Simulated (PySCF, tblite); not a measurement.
# C5H14SeSi: geometry, infrared bands and NMR shifts

What infrared bands and NMR shifts should C5H14SeSi (`CCC[Si@@H](C)[Se]C`) show?

Programs: tblite 0.8.0 and PySCF 2.14.0, with density-fitted response routines of our own. Each step states its level of theory. These are calculated values for one molecule in the gas phase, unless marked as measured. Atoms are numbered from 0 throughout.

## 1. The molecule as given

21 atoms, charge 0, multiplicity 1; geometry from: force field or distance geometry start.

Bonds of the start (Å): C0–C1 1.52, C1–C2 1.50, C2–Si3 1.83, Si3–C4 1.86, Si3–Se5 2.27, Se5–C6 1.92, C0–H7 1.10, C0–H8 1.13, C0–H9 1.12, C1–H10 1.13, C1–H11 1.11, C2–H12 1.11, C2–H13 1.11, Si3–H14 1.48, C4–H15 1.11, C4–H16 1.11, C4–H17 1.13, C6–H18 1.11, C6–H19 1.12, C6–H20 1.12.

## 2. Relaxing the molecule with GFN2-xTB

The job: settings as JSON, then the geometry in Å.

```
{"job": {"kind": "relax", "xc": "GFN2-xTB", "basis": "xTB"}, "charge": 0, "multiplicity": 1}
C     -3.184900     0.791100     0.501000
C     -1.811100     0.267700     0.879200
C     -1.081600    -0.015900    -0.395100
Si     0.621300    -0.660100    -0.192500
C      0.922800    -1.879400    -1.570700
Se     2.050300     1.075900    -0.512100
C      3.535100     1.111500     0.711000
H     -3.698200     0.050900    -0.131100
H     -2.960100     1.664100    -0.175500
H     -3.777800     1.102500     1.397800
H     -1.893800    -0.679800     1.493900
H     -1.321700     1.016100     1.536900
H     -1.713400    -0.683900    -1.020700
H     -0.991700     0.963300    -0.919700
H      0.829500    -1.347200     1.097700
H      1.848000    -2.467800    -1.373400
H      0.034900    -2.532000    -1.659300
H      1.056500    -1.291500    -2.524700
H      4.012300     0.123400     0.905100
H      3.220200     1.589900     1.668500
H      4.294500     1.818000     0.282900
```

The run is started by

```console
> OMP_NUM_THREADS=1 python probes_run.py task.json out
```

One launch serves the whole session: the jobs run in the order shown.

Output:

```text
step      E/eV     max force
  0    -618.69260    1.856
  1    -618.93252    0.676
  2    -619.00403    0.454
  3    -619.03852    0.401
  4    -619.07676    0.432
  5    -619.10214    0.410
  6    -619.11869    0.280
  7    -619.13072    0.239
  8    -619.14322    0.270
  9    -619.15578    0.310
 10    -619.16705    0.257
 11    -619.17502    0.167
 12    -619.18000    0.141
 13    -619.18399    0.176
 14    -619.18831    0.212
 15    -619.19316    0.227
 16    -619.19838    0.193
 17    -619.20305    0.144
 18    -619.20681    0.126
 19    -619.21028    0.164
 20    -619.21408    0.214
 21    -619.21840    0.222
 22    -619.22288    0.179
 23    -619.22721    0.156
 24    -619.23163    0.185
 25    -619.23640    0.234
 26    -619.24077    0.209
 27    -619.24415    0.159
 28    -619.24722    0.168
 29    -619.25080    0.145
 30    -619.25519    0.200
 31    -619.25948    0.171
 32    -619.26266    0.126
 33    -619.26538    0.124
 34    -619.26846    0.137
 35    -619.27138    0.141
 36    -619.27340    0.096
 37    -619.27468    0.074
 38    -619.27580    0.089
 39    -619.27694    0.094
 40    -619.27793    0.069
 41    -619.27863    0.059
 42    -619.27919    0.062
 43    -619.27976    0.054
 44    -619.28033    0.058
 45    -619.28088    0.054
 46    -619.28144    0.064
 47    -619.28209    0.074
 48    -619.28278    0.072
 49    -619.28343    0.055
 50    -619.28400    0.053
 51    -619.28461    0.060
 52    -619.28529    0.066
 53    -619.28595    0.061
 54    -619.28640    0.044
 55    -619.28673    0.037
 56    -619.28704    0.040
 57    -619.28742    0.050
 58    -619.28783    0.053
 59    -619.28825    0.057
 60    -619.28868    0.064
 61    -619.28913    0.069
 62    -619.28962    0.066
 63    -619.29013    0.063
 64    -619.29067    0.067
 65    -619.29125    0.058
 66    -619.29185    0.061
 67    -619.29241    0.057
 68    -619.29290    0.048
 69    -619.29335    0.054
 70    -619.29388    0.060
 71    -619.29467    0.062
 72    -619.29540    0.052
 73    -619.29603    0.056
 74    -619.29662    0.066
 75    -619.29722    0.067
 76    -619.29790    0.063
 77    -619.29865    0.080
 78    -619.29941    0.091
 79    -619.29949    0.113
 80    -619.30096    0.086
 81    -619.30194    0.076
 82    -619.30475    0.074
 83    -619.30621    0.122
 84    -619.30763    0.092
 85    -619.30931    0.076
 86    -619.31022    0.072
 87    -619.31116    0.076
 88    -619.31217    0.074
 89    -619.31336    0.113
 90    -619.31480    0.120
 91    -619.31601    0.114
 92    -619.31722    0.062
 93    -619.31788    0.094
 94    -619.31837    0.059
 95    -619.31884    0.056
 96    -619.31974    0.067
 97    -619.32058    0.088
 98    -619.32164    0.079
 99    -619.32247    0.064
100    -619.32312    0.065
101    -619.32368    0.045
102    -619.32425    0.075
103    -619.32493    0.067
104    -619.32565    0.069
105    -619.32642    0.059
106    -619.32706    0.085
107    -619.32817    0.074
108    -619.32955    0.087
109    -619.33151    0.090
110    -619.33175    0.173
111    -619.33311    0.056
112    -619.33348    0.041
113    -619.33412    0.057
114    -619.33462    0.056
115    -619.33499    0.045
116    -619.33518    0.042
117    -619.33538    0.038
118    -619.33575    0.044
119    -619.33636    0.060
120    -619.33702    0.066
121    -619.33759    0.077
122    -619.33811    0.049
123    -619.33867    0.057
124    -619.33928    0.055
125    -619.34019    0.053
126    -619.34140    0.060
127    -619.34247    0.073
128    -619.34359    0.090
129    -619.34352    0.168
130    -619.34596    0.103
131    -619.34713    0.071
132    -619.34942    0.063
133    -619.34997    0.055
134    -619.35057    0.035
135    -619.35078    0.031
136    -619.35111    0.037
137    -619.35165    0.040
138    -619.35208    0.050
139    -619.35258    0.064
140    -619.35330    0.069
141    -619.35448    0.069
142    -619.35607    0.077
143    -619.35698    0.063
144    -619.35793    0.052
145    -619.35868    0.063
146    -619.35921    0.052
147    -619.35973    0.044
148    -619.36016    0.043
149    -619.36057    0.041
150    -619.36094    0.043
151    -619.36130    0.037
152    -619.36171    0.037
153    -619.36213    0.037
154    -619.36251    0.050
155    -619.36278    0.044
156    -619.36300    0.034
157    -619.36320    0.028
158    -619.36344    0.032
159    -619.36362    0.034
160    -619.36382    0.036
161    -619.36404    0.035
162    -619.36439    0.047
163    -619.36484    0.057
164    -619.36538    0.062
165    -619.36580    0.048
166    -619.36620    0.042
167    -619.36648    0.038
168    -619.36683    0.053
169    -619.36714    0.049
170    -619.36749    0.044
171    -619.36778    0.036
172    -619.36803    0.041
173    -619.36824    0.043
174    -619.36842    0.038
175    -619.36856    0.027
176    -619.36865    0.018
177    -619.36871    0.017
178    -619.36875    0.017
179    -619.36879    0.010
180    -619.36882    0.011
181    -619.36884    0.012
182    -619.36887    0.013
183    -619.36891    0.014
184    -619.36894    0.016
185    -619.36898    0.016
186    -619.36900    0.014
187    -619.36903    0.013
188    -619.36905    0.010
```

Relaxation path: (not every step is listed)

```csv
step,energy from step 0 (eV),largest force (eV/Å)
0,0.0000,1.8564
1,-0.2399,0.6761
2,-0.3114,0.4535
3,-0.3459,0.4006
4,-0.3842,0.4319
5,-0.4095,0.4102
6,-0.4261,0.2798
7,-0.4381,0.2389
8,-0.4506,0.2695
25,-0.5438,0.2343
42,-0.5866,0.0620
59,-0.5956,0.0571
76,-0.6053,0.0634
93,-0.6253,0.0940
110,-0.6392,0.1734
127,-0.6499,0.0729
144,-0.6653,0.0517
161,-0.6714,0.0347
178,-0.6762,0.0168
183,-0.6763,0.0140
184,-0.6763,0.0157
185,-0.6764,0.0157
186,-0.6764,0.0140
187,-0.6764,0.0131
188,-0.6765,0.0099
```

Distances of close pairs at the start and the end, largest changes first:

```csv
bond,before (Å),after (Å),change (Å)
C2–Si3,1.832,1.902,+0.070
C4–H17,1.129,1.087,-0.042
C1–H10,1.132,1.092,-0.040
Si3–C4,1.865,1.904,+0.039
C0–H8,1.127,1.088,-0.039
C6–H20,1.122,1.086,-0.036
Si3–Se5,2.271,2.304,+0.033
C0–H9,1.119,1.087,-0.032
```

The end geometry stands in the next job.

## 3. Vibrational analysis with GFN2-xTB

The job: settings as JSON, then the geometry in Å.

```
{"job": {"kind": "ir", "xc": "GFN2-xTB", "basis": "xTB"}, "charge": 0, "multiplicity": 1}
C     -3.310181     0.990534     0.412015
C     -1.881799     0.599358     0.768601
C     -1.257970    -0.308826    -0.285268
Si     0.564089    -0.714295     0.080179
C      1.412035    -1.525462    -1.418963
Se     1.574824     1.291151     0.594356
C      3.435394     0.709022     0.466499
H     -3.939663     0.105889     0.334849
H     -3.333919     1.513230    -0.542012
H     -3.729869     1.645682     1.171724
H     -1.872285     0.094657     1.736936
H     -1.271940     1.504049     0.864325
H     -1.826362    -1.236978    -0.348983
H     -1.338014     0.176882    -1.259839
H      0.700134    -1.589970     1.257278
H      2.430759    -1.815195    -1.181841
H      0.880833    -2.419603    -1.727253
H      1.446845    -0.848422    -2.268257
H      3.659458     0.434054    -0.559633
H      3.591732    -0.134103     1.133109
H      4.056979     1.545290     0.771708
```

Output:

```text
mode    cm-1     km/mol
  1      35.3      2.70
  2      50.4      0.04
  3      72.6      0.39
  4      96.0      0.37
  5     107.8      0.17
  6     124.5      1.41
  7     156.4      0.63
  8     158.6      0.91
  9     187.9      3.92
 10     233.2      0.62
 11     247.6      3.97
 12     336.1     21.28
 13     358.7     22.77
 14     569.0      6.48
 15     607.5    137.55
 16     621.9    128.74
 17     718.5     82.45
 18     732.9     41.37
 19     760.9     45.73
 20     814.2    145.94
 21     831.2    125.90
 22     844.7     58.68
 23     890.6      5.60
 24     891.5     14.18
 25     953.6      4.91
 26    1010.5     34.66
 27    1080.0     10.52
 28    1117.5     19.15
 29    1224.7      0.94
 30    1242.6      9.84
 31    1283.9      1.15
 32    1289.3     16.69
 33    1352.5      9.96
 34    1362.5      8.90
 35    1414.5      1.18
 36    1440.9      4.48
 37    1443.9      5.81
 38    1471.9      0.56
 39    1477.1      1.41
 40    1485.8      0.59
 41    1489.9      0.53
 42    1503.3      3.24
 43    1504.5      1.48
 44    2161.4    286.93
 45    2935.7     47.36
 46    2965.7     36.18
 47    2978.5     47.25
 48    2986.0     29.10
 49    3016.4      9.11
 50    3024.6     49.65
 51    3027.1     15.52
 52    3030.5     34.46
 53    3031.4     29.14
 54    3037.6     29.73
 55    3037.8     13.79
 56    3046.2     23.02
 57    3051.9     19.16
```

Which atoms move in the most intense modes:

```csv
cm⁻¹,km/mol,atoms
608,137.6,H14 83 %
622,128.7,H14 85 %
718,82.5,"C2 23 %, C4 22 %, Si3 20 %, H12 11 %"
814,145.9,"H16 31 %, H17 26 %, C4 14 %"
831,125.9,"H15 35 %, Si3 15 %, H17 15 %, C4 13 %"
845,58.7,"H7 14 %, H10 14 %, H11 13 %, H8 13 %"
2161,286.9,H14 97 %
3025,49.6,H7 83 %
```

## 4. Nuclear shieldings: PBE0/pcSseg-1

The job, as its differences from that of step 3:

```diff
@@ -1,2 +1,2 @@
-{"job": {"kind": "ir", "xc": "GFN2-xTB", "basis": "xTB"}, "charge": 0, "multiplicity": 1}
+{"job": {"kind": "nmr", "xc": "PBE0", "basis": "pcSseg-1"}, "charge": 0, "multiplicity": 1}
 C     -3.310181     0.990534     0.412015
```

Level: GIAO PBE0/pcSseg-1 NMR shielding, non-relativistic, gas phase.

Output:

```text
coarse grid: 74256 points
cycle   1  E = -2889.0353841796  dE = -7.075e-01  |g| = 7.960e-01  |ddm| = 4.032e+00
cycle   2  E = -2889.0295916561  dE =  5.793e-03  |g| = 6.170e-01  |ddm| = 8.709e-01
cycle   3  E = -2889.1003032413  dE = -7.071e-02  |g| = 1.338e-01  |ddm| = 5.561e-01
cycle   4  E = -2889.1048728887  dE = -4.570e-03  |g| = 2.214e-02  |ddm| = 1.495e-01
cycle   5  E = -2889.1049971674  dE = -1.243e-04  |g| = 7.246e-03  |ddm| = 3.522e-02
cycle   6  E = -2889.1050098244  dE = -1.266e-05  |g| = 1.326e-03  |ddm| = 7.869e-03
cycle   7  E = -2889.1050101404  dE = -3.160e-07  |g| = 4.015e-04  |ddm| = 1.408e-03
final grid: 156248 points
cycle   8  E = -2889.1050740878  dE = -6.902e-08  |g| = 5.596e-04  |ddm| = 2.395e-03
cycle   9  E = -2889.1050740026  dE =  8.516e-08  |g| = 7.907e-04  |ddm| = 1.165e-03
cycle  10  E = -2889.1050741728  dE = -1.702e-07  |g| = 3.852e-05  |ddm| = 7.067e-04
cycle  11  E = -2889.1050741732  dE = -3.915e-10  |g| = 7.836e-06  |ddm| = 5.236e-05
converged SCF energy = -2889.1050741732

GIAO shielding tensors (ppm)
atom      isotropic    diamagn.    paramagn.     s11        s22        s33       span
  0 C      165.848     244.642     -78.795    151.106    158.124    188.314     37.208
  1 C      164.029     248.951     -84.922    156.552    163.392    172.143     15.591
  2 C      165.654     256.807     -91.153    152.862    160.884    183.215     30.353
  3 Si     343.423     881.969    -538.547    300.190    350.509    379.569     79.379
  4 C      188.215     255.308     -67.093    177.907    192.636    194.102     16.196
  5 Se    2057.992    3005.028    -947.036   1854.667   1872.424   2446.885    592.218
  6 C      180.360     248.102     -67.742    172.401    176.006    192.671     20.270
  7 H       30.768      28.301       2.467     26.560     28.697     37.047     10.487
  8 H       30.825      29.077       1.748     26.647     29.333     36.494      9.847
  9 H       30.375      27.136       3.239     25.358     27.566     38.200     12.842
 10 H       30.383      32.406      -2.022     24.959     30.855     35.336     10.378
 11 H       30.449      33.764      -3.315     22.361     31.993     36.993     14.632
 12 H       30.886      34.019      -3.132     25.924     30.144     36.592     10.669
 13 H       31.046      35.287      -4.241     26.829     31.129     35.180      8.350
 14 H       26.461      31.044      -4.583     23.217     24.230     31.937      8.720
 15 H       31.156      30.919       0.237     25.614     30.244     37.609     11.995
 16 H       31.464      31.125       0.339     26.457     28.536     39.399     12.942
 17 H       31.525      32.437      -0.912     27.548     29.376     37.652     10.104
 18 H       29.776      30.146      -0.370     22.698     28.376     38.255     15.557
 19 H       29.906      29.641       0.265     23.447     27.255     39.016     15.569
 20 H       30.001      28.464       1.537     23.211     26.779     40.012     16.801
```

Run time: 1.7 min. Hardware: 1 thread of Arm Neoverse N1, shared host; peak memory 0.98 GiB.

Shifts follow as δ = σ(reference) − σ, with reference shieldings (ppm) from runs at the same level and on the same kind of geometry: ¹H TMS 31.72, ¹³C TMS 186.9, ²⁹Si TMS 349.2, ⁷⁷Se Me2Se 1758. The references are single molecules in the gas phase. Atoms listed in one row are averaged.

```csv
atoms,environment,σ (ppm),δ (ppm)
C1,sp3 CH2,164.0,22.9
C2,sp3 CH2 bonded to Si,165.7,21.3
C0,methyl carbon,165.8,21.1
C6,methyl carbon bonded to Se,180.4,6.6
C4,methyl carbon bonded to Si,188.2,-1.3
H14,"hydrogen on a silicon bonded to 2 C, Se",26.46,5.26
"H18, H19, H20",hydrogen on a methyl carbon bonded to Se,29.89,1.82
H10,hydrogen on an sp3 CH2,30.38,1.33
H11,hydrogen on an sp3 CH2,30.45,1.27
"H7, H8, H9",hydrogen on a methyl carbon,30.66,1.06
H12,hydrogen on an sp3 CH2 bonded to Si,30.89,0.83
H13,hydrogen on an sp3 CH2 bonded to Si,31.05,0.67
"H15, H16, H17",hydrogen on a methyl carbon bonded to Si,31.38,0.34
Si3,"silicon bonded to 2 C, Se, H",343.4,5.7
Se5,"selenium bonded to C, Si",2058,-300
```

Charges from the same density, by scheme (e):

```csv
atoms,Mulliken,IAO,Hirshfeld,ESP fit
C0,-0.25,-0.41,-0.12,-0.23
C1,-0.31,-0.24,-0.07,0.23
C2,-0.54,-0.53,-0.16,-0.38
Si3,0.82,0.79,0.33,0.45
C4,-0.63,-0.72,-0.21,-0.46
Se5,-0.43,-0.13,-0.07,-0.27
C6,-0.34,-0.53,-0.13,-0.44
```

Mayer bond orders: C0–C1 1.06, C1–C2 1.03, C2–Si3 0.92, Si3–C4 0.95, Si3–Se5 0.93, Se5–C6 1.03.

The fields below are evaluated on a grid from the run's orbitals.

Frontier orbitals at PBE0/pcSseg-1, with the share of their density that lies nearest to each atom:

```csv
orbital,energy (eV),lies on
HOMO,-6.23,Se5 80 %
LUMO,0.26,Se5 27 %; C6 14 %; Si3 10 %
```

ELF in a plane through or near 10 of the atoms.

Ten even steps from ' ' (0.00) to '@' (1.00):
```
                                                        
                                                        
                                                        
          ::::      --====::                            
        --@@@@++  ..**%%%%**::                          
        ==@@@@##::::##%%@@##::  ..++      ::==..        
        ::##%%**++**::::--##::::@@@@++  ..@@@@@@--      
          ----==**##::++..++  ++@@@@##::==@@@@@@##      
          ==****++==++++##==  ..##**--%%**%%@@##::      
          ==++==..  ++%%++--====##**==@@==::**::        
                    ==..::..%%++..%%==--**@@@@%%::      
              ++**==%%%%..::%%----++::  --@@@@@@::      
          ..%%@@@@%%--%%%%----++%%%%**    **%%--        
          ..%%@@@@##..##++    ::##%%**                  
            ::**==++@@@@@@..    ::--..                  
                ..++@@@@@@::                            
                  --@@@@%%..                            
                    ....                                
                                                        
                                                        
```
The map spans 13.3 Å across and 10.7 Å up, centred on the molecule. Atoms in the plane (x, y in Å): C0 (3.4, 0.4), C1 (2.0, 0.6), C2 (1.2, -0.6), C4 (-1.8, -1.8), C6 (-3.2, 1.4), H7 (3.9, -0.4), H9 (4.0, 1.3), H11 (1.6, 1.5), H15 (-2.8, -1.7), H16 (-1.4, -2.8).

log10 of the density (e/Å³) in the same plane.

Values, 10 rows by 14 columns:
```
-4.0 -4.0 -4.0 -4.0 -4.0 -4.0 -4.0 -4.0 -4.0 -4.0 -4.0 -4.0 -4.0 -4.0
-4.0 -4.0 -3.7 -3.2 -3.2 -2.7 -2.7 -3.4 -4.0 -4.0 -4.0 -4.0 -4.0 -4.0
-4.0 -3.5 -2.0 -1.0 -1.5 -1.0 -1.0 -1.8 -2.5 -2.7 -3.0 -2.9 -3.5 -4.0
-4.0 -2.9 -1.5  0.0 -0.2  0.2  0.1 -1.2 -0.8 -1.0 -1.4 -0.9 -2.1 -3.8
-4.0 -3.0 -1.6 -0.1 -0.3 -0.2 -0.1 -1.0 -0.2  0.2  0.1  0.0 -1.7 -3.4
-4.0 -3.7 -2.5 -1.6 -1.5 -0.6  0.2 -0.1  0.4 -0.3 -0.2  0.0 -1.8 -3.5
-4.0 -4.0 -3.3 -1.4  0.1  0.3 -0.3 -0.7 -0.1 -0.9 -1.7 -1.5 -2.6 -4.0
-4.0 -4.0 -3.7 -1.9 -0.8  0.1 -0.5 -2.1 -1.8 -2.1 -3.0 -3.6 -4.0 -4.0
-4.0 -4.0 -4.0 -3.2 -2.1 -1.3 -1.6 -3.0 -3.5 -3.8 -4.0 -4.0 -4.0 -4.0
-4.0 -4.0 -4.0 -4.0 -3.9 -3.5 -3.7 -4.0 -4.0 -4.0 -4.0 -4.0 -4.0 -4.0
```
The map spans 13.3 Å across and 10.7 Å up, centred on the molecule. Atoms in the plane (x, y in Å): C0 (3.4, 0.4), C1 (2.0, 0.6), C2 (1.2, -0.6), C4 (-1.8, -1.8), C6 (-3.2, 1.4), H7 (3.9, -0.4), H9 (4.0, 1.3), H11 (1.6, 1.5), H15 (-2.8, -1.7), H16 (-1.4, -2.8).

On the surface of density 0.002 e/bohr³ the electrostatic potential runs from -1.06 V near Se5 to 0.81 V near H20.

## 5. Results

```
                                                              quantity                                               value
                             strongest single infrared mode (GFN2-xTB)                               2161 cm⁻¹, 287 km/mol
                                          zero-point energy (GFN2-xTB)                                      110.0 kcal/mol
                                ¹³C shifts against TMS (PBE0/pcSseg-1)                     22.9, 21.3, 21.1, 6.6, -1.3 ppm
¹H shifts against TMS (PBE0/pcSseg-1, means over atoms taken as alike)  5.26, 1.82, 1.33, 1.27, 1.06, 0.83, 0.67, 0.34 ppm
                               ²⁹Si shifts against TMS (PBE0/pcSseg-1)                                             5.7 ppm
                             ⁷⁷Se shifts against Me2Se (PBE0/pcSseg-1)                                            -300 ppm
                                 surface potential, least and greatest                                  -1.06 V and 0.81 V
```

**Reading.** Relaxing lowered the energy by 0.676 eV in 188 steps; the close pair that moved most is C2–Si3, from 1.832 to 1.902 Å. No mode is imaginary among the 57: a minimum at this level. The strongest single mode, at 2161 cm⁻¹, moves mainly H14. Unscaled tight-binding wavenumbers are off by several per cent, some by more. Its intensities can rank the bands wrongly. At PBE0/pcSseg-1: Shielding is most anisotropic at Se5 (span 592 ppm, paramagnetic term -947 ppm). Spin-orbit coupling is left out, which matters for shieldings and couplings at and beside the heavy atoms.
